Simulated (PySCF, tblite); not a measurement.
# C7H11BrO: geometry, infrared bands and NMR shifts

Aim: predict the infrared bands and NMR shifts of C7H11BrO (`C=C[C@H]1C[C@](Br)(CO)C1`).

Programs: tblite 0.8.0 and PySCF 2.14.0, with density-fitted response routines of our own. Each step states its level of theory. These are calculated values for one molecule in the gas phase, unless marked as measured. Atoms are numbered from 0 throughout.

**1. Starting geometry**

20 atoms, charge 0, multiplicity 1; geometry from: force field or distance geometry start.

Bonds of the start (Å): C0–C1 1.35, C1–C2 1.47, C2–C3 1.57, C3–C4 1.55, C4–Br5 1.98, C4–C6 1.52, C6–O7 1.43, C4–C8 1.56, C8–C2 1.55, C0–H9 1.07, C0–H10 1.09, C1–H11 1.08, C2–H12 1.11, C3–H13 1.09, C3–H14 1.09, C6–H15 1.11, C6–H16 1.09, O7–H17 0.98, C8–H18 1.09, C8–H19 1.10.

**2. Relaxing the molecule with GFN2-xTB**

The job: settings as JSON, then the geometry in Å.

```
{"job": {"kind": "relax", "xc": "GFN2-xTB", "basis": "xTB"}, "charge": 0, "multiplicity": 1}
C      2.978700    -0.753800     1.031200
C      2.106100     0.245000     0.758300
C      0.685000    -0.063900     0.558200
C     -0.227500     1.166300     0.227000
C     -0.980800     0.265800    -0.790900
Br    -1.366500     1.182300    -2.502000
C     -2.221100    -0.453900    -0.276100
O     -3.257300     0.482400     0.007600
C      0.312000    -0.612900    -0.846400
H      4.019200    -0.542000     1.198000
H      2.650500    -1.789400     1.093900
H      2.456000     1.265100     0.717300
H      0.258700    -0.668100     1.381800
H     -0.820100     1.523000     1.074300
H      0.298100     2.024500    -0.199600
H     -2.015900    -0.994400     0.669800
H     -2.593900    -1.184900    -0.994600
H     -3.451900     0.945000    -0.828600
H      0.144100    -1.688300    -0.887200
H      1.021500    -0.337300    -1.634000
```

Started as:

```sh
> OMP_NUM_THREADS=1 python probes_run.py task.json out
```

This one command runs all jobs of the session in turn.

Log:

```text
step      E/eV     max force
  0    -780.78521    2.689
  1    -780.89760    2.166
  2    -780.95217    0.521
  3    -780.97691    0.361
  4    -780.99846    0.229
  5    -781.00340    0.211
  6    -781.01021    0.204
  7    -781.01421    0.173
  8    -781.01681    0.093
  9    -781.01802    0.075
 10    -781.01902    0.079
 11    -781.01982    0.062
 12    -781.02051    0.060
 13    -781.02118    0.057
 14    -781.02197    0.090
 15    -781.02283    0.087
 16    -781.02361    0.077
 17    -781.02429    0.061
 18    -781.02503    0.103
 19    -781.02592    0.121
 20    -781.02692    0.089
 21    -781.02795    0.085
 22    -781.02905    0.082
 23    -781.03033    0.128
 24    -781.03166    0.124
 25    -781.03283    0.079
 26    -781.03388    0.084
 27    -781.03505    0.113
 28    -781.03652    0.147
 29    -781.03830    0.136
 30    -781.04028    0.091
 31    -781.04249    0.109
 32    -781.04506    0.129
 33    -781.04786    0.142
 34    -781.05014    0.099
 35    -781.05174    0.098
 36    -781.05276    0.134
 37    -781.05380    0.115
 38    -781.05477    0.078
 39    -781.05612    0.060
 40    -781.05686    0.072
 41    -781.05802    0.071
 42    -781.05881    0.065
 43    -781.05969    0.058
 44    -781.06050    0.060
 45    -781.06136    0.066
 46    -781.06204    0.054
 47    -781.06249    0.050
 48    -781.06277    0.070
 49    -781.06305    0.048
 50    -781.06347    0.043
 51    -781.06392    0.068
 52    -781.06445    0.099
 53    -781.06503    0.111
 54    -781.06583    0.102
 55    -781.06696    0.079
 56    -781.06808    0.100
 57    -781.06898    0.115
 58    -781.07021    0.083
 59    -781.07109    0.053
 60    -781.07167    0.041
 61    -781.07235    0.054
 62    -781.07291    0.074
 63    -781.07329    0.079
 64    -781.07369    0.056
 65    -781.07415    0.052
 66    -781.07510    0.063
 67    -781.07554    0.066
 68    -781.07625    0.063
 69    -781.07681    0.056
 70    -781.07742    0.068
 71    -781.07797    0.054
 72    -781.07847    0.062
 73    -781.07896    0.078
 74    -781.07948    0.053
 75    -781.08016    0.053
 76    -781.08092    0.059
 77    -781.08143    0.051
 78    -781.08181    0.054
 79    -781.08210    0.055
 80    -781.08234    0.035
 81    -781.08255    0.032
 82    -781.08270    0.027
 83    -781.08283    0.059
 84    -781.08296    0.042
 85    -781.08315    0.044
 86    -781.08341    0.038
 87    -781.08363    0.038
 88    -781.08387    0.047
 89    -781.08423    0.051
 90    -781.08472    0.050
 91    -781.08531    0.058
 92    -781.08597    0.078
 93    -781.08671    0.077
 94    -781.08759    0.088
 95    -781.08859    0.087
 96    -781.08952    0.071
 97    -781.09028    0.078
 98    -781.09083    0.056
 99    -781.09125    0.065
100    -781.09165    0.045
101    -781.09204    0.041
102    -781.09239    0.040
103    -781.09264    0.033
104    -781.09296    0.034
105    -781.09324    0.033
106    -781.09355    0.035
107    -781.09381    0.032
108    -781.09401    0.034
109    -781.09415    0.030
110    -781.09426    0.023
111    -781.09439    0.025
112    -781.09452    0.019
113    -781.09462    0.020
114    -781.09468    0.019
115    -781.09472    0.013
116    -781.09474    0.010
117    -781.09476    0.009
```

The steps of the relaxation: (not every step is listed)

| step | energy from step 0 (eV) | largest force (eV/Å) |
| --- | --- | --- |
| 0 | 0.0000 | 2.6893 |
| 1 | -0.1124 | 2.1657 |
| 2 | -0.1670 | 0.5209 |
| 3 | -0.1917 | 0.3613 |
| 4 | -0.2133 | 0.2291 |
| 5 | -0.2182 | 0.2106 |
| 6 | -0.2250 | 0.2040 |
| 7 | -0.2290 | 0.1731 |
| 8 | -0.2316 | 0.0932 |
| 18 | -0.2398 | 0.1029 |
| 28 | -0.2513 | 0.1470 |
| 38 | -0.2696 | 0.0785 |
| 48 | -0.2776 | 0.0696 |
| 58 | -0.2850 | 0.0830 |
| 68 | -0.2910 | 0.0633 |
| 78 | -0.2966 | 0.0541 |
| 88 | -0.2987 | 0.0471 |
| 98 | -0.3056 | 0.0555 |
| 108 | -0.3088 | 0.0338 |
| 112 | -0.3093 | 0.0191 |
| 113 | -0.3094 | 0.0204 |
| 114 | -0.3095 | 0.0187 |
| 115 | -0.3095 | 0.0133 |
| 116 | -0.3095 | 0.0103 |
| 117 | -0.3095 | 0.0091 |

Close pairs (by a distance rule), those that changed most:

```csv
bond,before (Å),after (Å),change (Å)
C4–C8,1.564,1.528,-0.036
C0–C1,1.354,1.320,-0.034
C6–O7,1.425,1.397,-0.028
C3–C4,1.554,1.530,-0.024
C1–C2,1.468,1.489,+0.021
C2–C3,1.567,1.547,-0.020
C2–H12,1.107,1.091,-0.016
C6–H15,1.109,1.094,-0.014
```

The end geometry stands in the next job.

**3. Harmonic vibrations with GFN2-xTB**

The job: settings as JSON, then the geometry in Å.

```
{"job": {"kind": "ir", "xc": "GFN2-xTB", "basis": "xTB"}, "charge": 0, "multiplicity": 1}
C      3.060789    -0.444648     1.318347
C      2.198863     0.069554     0.460839
C      0.745344    -0.250650     0.437734
C     -0.224669     0.953502     0.385739
C     -0.967002     0.269836    -0.763756
Br    -1.294074     1.429487    -2.341452
C     -2.301874    -0.356364    -0.374396
O     -3.249818     0.583986     0.037919
C      0.183317    -0.723185    -0.924579
H      4.106935    -0.192759     1.296638
H      2.754648    -1.143119     2.080296
H      2.529832     0.767942    -0.297657
H      0.494762    -0.941797     1.243411
H     -0.827817     1.138995     1.272428
H      0.274367     1.875043     0.091959
H     -2.143056    -1.014979     0.484896
H     -2.678223    -0.964534    -1.212238
H     -3.411406     1.201821    -0.688691
H     -0.106495    -1.769913    -1.000610
H      0.850430    -0.477539    -1.748764
```

Log:

```text
mode    cm-1     km/mol
  1      42.0      0.54
  2      61.2      0.20
  3      95.7      3.47
  4     165.9      1.45
  5     236.8      2.07
  6     248.9      2.15
  7     262.8      4.77
  8     295.7      1.79
  9     331.6      1.57
 10     370.0      7.13
 11     400.8    135.31
 12     491.6      2.91
 13     525.5     21.02
 14     660.2      1.60
 15     719.9      2.08
 16     832.9     11.46
 17     865.1      2.89
 18     894.8      6.82
 19     900.7     11.57
 20     943.7      8.51
 21     986.5     11.65
 22    1019.3      2.47
 23    1024.5     16.32
 24    1035.0     24.23
 25    1065.5      1.38
 26    1094.0     77.79
 27    1120.9      6.83
 28    1126.0      1.53
 29    1181.8     16.51
 30    1192.1     35.66
 31    1218.3     11.01
 32    1221.1      0.50
 33    1234.7      3.39
 34    1256.5     11.21
 35    1275.4     11.42
 36    1311.4     25.12
 37    1316.1      0.99
 38    1343.4     66.77
 39    1418.6      0.66
 40    1456.6      5.84
 41    1468.9      6.12
 42    1474.3      1.75
 43    1713.5      9.23
 44    2866.1     49.06
 45    2969.8     11.95
 46    2977.4     18.30
 47    3004.5     23.74
 48    3013.5      6.49
 49    3015.7     33.49
 50    3017.9     15.05
 51    3052.1     35.28
 52    3099.5     23.94
 53    3130.2     39.93
 54    3478.7      5.38
```

Which atoms move in the most intense modes:

```csv
cm⁻¹,km/mol,atoms
401,135.3,H17 80 %
1094,77.8,"C6 39 %, O7 35 %"
1192,35.7,"C2 16 %, C1 15 %, H15 14 %, C4 13 %"
1343,66.8,"H15 43 %, H17 24 %, C6 17 %, H16 10 %"
2866,49.1,H16 93 %
3016,33.5,"H19 63 %, H14 24 %"
3052,35.3,H11 91 %
3130,39.9,"H9 72 %, H10 17 %"
```

**4. Shielding tensors: PBE0/pcSseg-1**

The job, as its differences from that of step 3:

```diff
@@ -1,2 +1,2 @@
-{"job": {"kind": "ir", "xc": "GFN2-xTB", "basis": "xTB"}, "charge": 0, "multiplicity": 1}
+{"job": {"kind": "nmr", "xc": "PBE0", "basis": "pcSseg-1"}, "charge": 0, "multiplicity": 1}
 C      3.060789    -0.444648     1.318347
```

Method: GIAO PBE0/pcSseg-1 NMR shielding, non-relativistic, gas phase.

Log:

```text
coarse grid: 75968 points
cycle   1  E = -2921.5765206720  dE =  8.794e-04  |g| = 9.447e-01  |ddm| = 4.107e+00
cycle   2  E = -2921.5139469469  dE =  6.257e-02  |g| = 9.656e-01  |ddm| = 1.448e+00
cycle   3  E = -2921.6660165271  dE = -1.521e-01  |g| = 2.334e-01  |ddm| = 1.086e+00
cycle   4  E = -2921.6748646275  dE = -8.848e-03  |g| = 5.579e-02  |ddm| = 2.114e-01
cycle   5  E = -2921.6754183999  dE = -5.538e-04  |g| = 1.787e-02  |ddm| = 7.015e-02
cycle   6  E = -2921.6754986785  dE = -8.028e-05  |g| = 5.293e-03  |ddm| = 2.423e-02
cycle   7  E = -2921.6755053158  dE = -6.637e-06  |g| = 1.026e-03  |ddm| = 5.131e-03
final grid: 161832 points
cycle   8  E = -2921.6754888738  dE =  9.713e-08  |g| = 1.493e-03  |ddm| = 3.960e-03
cycle   9  E = -2921.6754879893  dE =  8.844e-07  |g| = 2.406e-03  |ddm| = 3.181e-03
cycle  10  E = -2921.6754894248  dE = -1.436e-06  |g| = 2.108e-04  |ddm| = 1.918e-03
cycle  11  E = -2921.6754894365  dE = -1.169e-08  |g| = 2.994e-05  |ddm| = 2.462e-04
cycle  12  E = -2921.6754894366  dE = -1.096e-10  |g| = 1.017e-05  |ddm| = 3.285e-05
converged SCF energy = -2921.6754894366

GIAO shielding tensors (ppm)
atom      isotropic    diamagn.    paramagn.     s11        s22        s33       span
  0 C       65.902     252.410    -186.508    -43.489     83.576    157.619    201.109
  1 C       34.671     253.401    -218.730    -85.198     51.693    137.518    222.716
  2 C      149.777     249.043     -99.267    138.616    146.725    163.989     25.374
  3 C      140.473     248.268    -107.795    111.404    134.668    175.348     63.944
  4 C      106.834     251.610    -144.776     76.475     86.747    157.279     80.805
  5 Br    2023.686    3123.658   -1099.972   1380.098   1731.377   2959.582   1579.484
  6 C      111.539     241.921    -130.382     90.516    110.618    133.483     42.968
  7 O      299.070     386.927     -87.856    266.132    286.490    344.589     78.457
  8 C      141.204     248.776    -107.572    115.788    133.425    174.398     58.610
  9 H       26.491      27.416      -0.925     23.467     25.102     30.904      7.437
 10 H       26.417      30.917      -4.499     22.868     25.290     31.094      8.226
 11 H       25.441      30.969      -5.528     22.338     23.865     30.119      7.780
 12 H       29.266      33.696      -4.431     24.772     28.837     34.188      9.416
 13 H       28.552      31.296      -2.744     25.066     27.954     32.637      7.570
 14 H       29.161      31.494      -2.333     25.534     29.691     32.258      6.724
 15 H       27.888      29.724      -1.836     23.364     28.489     31.809      8.445
 16 H       27.649      29.461      -1.812     23.565     27.264     32.119      8.554
 17 H       30.083      31.977      -1.893     19.157     30.810     40.283     21.127
 18 H       29.206      31.778      -2.572     26.153     27.519     33.945      7.792
 19 H       29.054      31.481      -2.427     25.236     29.648     32.279      7.043
```

Wall time 51 s (1 thread of INTEL XEON PLATINUM 8581C at 2.10GHz, shared host); peak memory 1.1 GiB.

Shifts follow as δ = σ(reference) − σ, with reference shieldings (ppm) from runs at the same level and on the same kind of geometry: ¹H TMS 31.72, ¹³C TMS 186.9, ¹⁷O H2O 336.1, ⁷⁹Br HBr 2622. The references are single molecules in the gas phase, so shifts against H2O, NH3, PH3, H3PO4 or CFCl3 are not on the usual liquid scales and can be off by tens of ppm. Atoms listed in one row are averaged.

```
   atoms                                environment  σ (ppm)  δ (ppm)  δ scaled to CDCl3
      C1                                  alkene CH     34.7    152.3              146.7
      C0                       terminal =CH2 carbon     65.9    121.0              116.2
      C4  fully substituted sp3 carbon bonded to Br    106.8     80.1               61.4
      C6                        sp3 CH2 bonded to O    111.5     75.4               71.7
  C3, C8                          sp3 CH2 in a ring    140.8     46.1               43.1
      C2                             allylic sp3 CH    149.8     37.1               34.3
     H11                   hydrogen on an alkene CH    25.44     6.28               6.02
     H10         hydrogen on a terminal =CH2 carbon    26.42     5.30               5.10
      H9         hydrogen on a terminal =CH2 carbon    26.49     5.23               5.03
H15, H16         hydrogen on an sp3 CH2 bonded to O    27.77     3.95               3.83
H13, H18           hydrogen on an sp3 CH2 in a ring    28.88     2.84               2.78
H14, H19           hydrogen on an sp3 CH2 in a ring    29.11     2.61               2.57
     H12              hydrogen on an allylic sp3 CH    29.27     2.45               2.42
     H17              hydrogen on an alcohol oxygen    30.08     1.63                  –
     Br5                        bromine bonded to C     2024      598                  –
      O7                             alcohol oxygen    299.1     37.0                  –
```

The scaled column applies a straight-line fit of computed shieldings to shifts measured in CDCl3, with any fitted terms for Cl, Br or S neighbours (root-mean-square error 0.16 ppm for H, 1.9 ppm for C).

The run also stored atomic charges by several schemes (e):

```
 atoms  Mulliken    IAO  Hirshfeld  ESP fit
    C0     -0.13  -0.32      -0.10    -0.45
    C1     -0.13  -0.13      -0.04    -0.22
    C2     -0.37  -0.11      -0.02     0.29
C3, C8      0.07  -0.27      -0.08    -0.38
    C4     -0.60   0.00       0.04    -0.02
   Br5     -0.13  -0.12      -0.06    -0.12
    C6      0.25  -0.05      -0.01    -0.03
    O7     -0.45  -0.55      -0.23    -0.54
```

Mayer bond orders: C0–C1 1.99, C1–C2 0.98, C2–C3 0.97, C3–C4 0.93, C4–Br5 0.99, C4–C6 0.95, C6–O7 0.98, C4–C8 0.94, C8–C2 0.96.

Ring of atoms C2, C3, C4, C8: NICS(0) -1.7, NICS(1) -0.9, NICS(1)zz 2.8 ppm (means of both faces; NICS(1) differs between them: -2.1 and 0.4).

The two faces differ (NICS(1)zz -0.4 and 5.9 ppm).

**5. Results**

| quantity | value |
| --- | --- |
| strongest single infrared mode (GFN2-xTB) | 401 cm⁻¹, 135 km/mol |
| zero-point energy (GFN2-xTB) | 102.3 kcal/mol |
| ¹³C shifts against TMS (PBE0/pcSseg-1, means over atoms taken as alike) | 152.3, 121.0, 80.1, 75.4, 46.1, 37.1 ppm |
| ¹H shifts against TMS (PBE0/pcSseg-1, means over atoms taken as alike) | 6.28, 5.30, 5.23, 3.95, 2.84, 2.61, 2.45, 1.63 ppm |
| ⁷⁹Br shifts against HBr (PBE0/pcSseg-1) | 598 ppm |
| ¹⁷O shifts against H2O (PBE0/pcSseg-1) | 37.0 ppm |

Over 117 steps the energy fell by 0.310 eV; of the close pairs, C4–C8 changed most, 1.564 to 1.528 Å. No mode is imaginary among the 54: a minimum at this level. The strongest single mode, at 401 cm⁻¹, moves mainly H17. GFN2-xTB is a fitted tight-binding method: band positions and strengths are rough. Its intensities can rank the bands wrongly. C4 stands next to heavy halogen, whose spin-orbit shielding this run leaves out, so the computed shift lies too far downfield, most of all for carbon beside Br or I. The most deshielded carbon is C1 (alkene CH), at 152.3 ppm: an sp2 carbon of a C=C bond. The most deshielded hydrogen is H11 (hydrogen on an alkene CH), at 6.28 ppm: a vinylic proton, deshielded by the sp2 carbon and the C=C anisotropy. At PBE0/pcSseg-1: The largest span, 1579 ppm, is at Br5, where the paramagnetic term is -1100 ppm. Spin-orbit coupling is left out, which matters for shieldings and couplings at and beside the heavy atoms.

Hardware for the timed runs behind this: one thread of Intel Xeon Platinum 8581C. The machines were shared with other jobs.
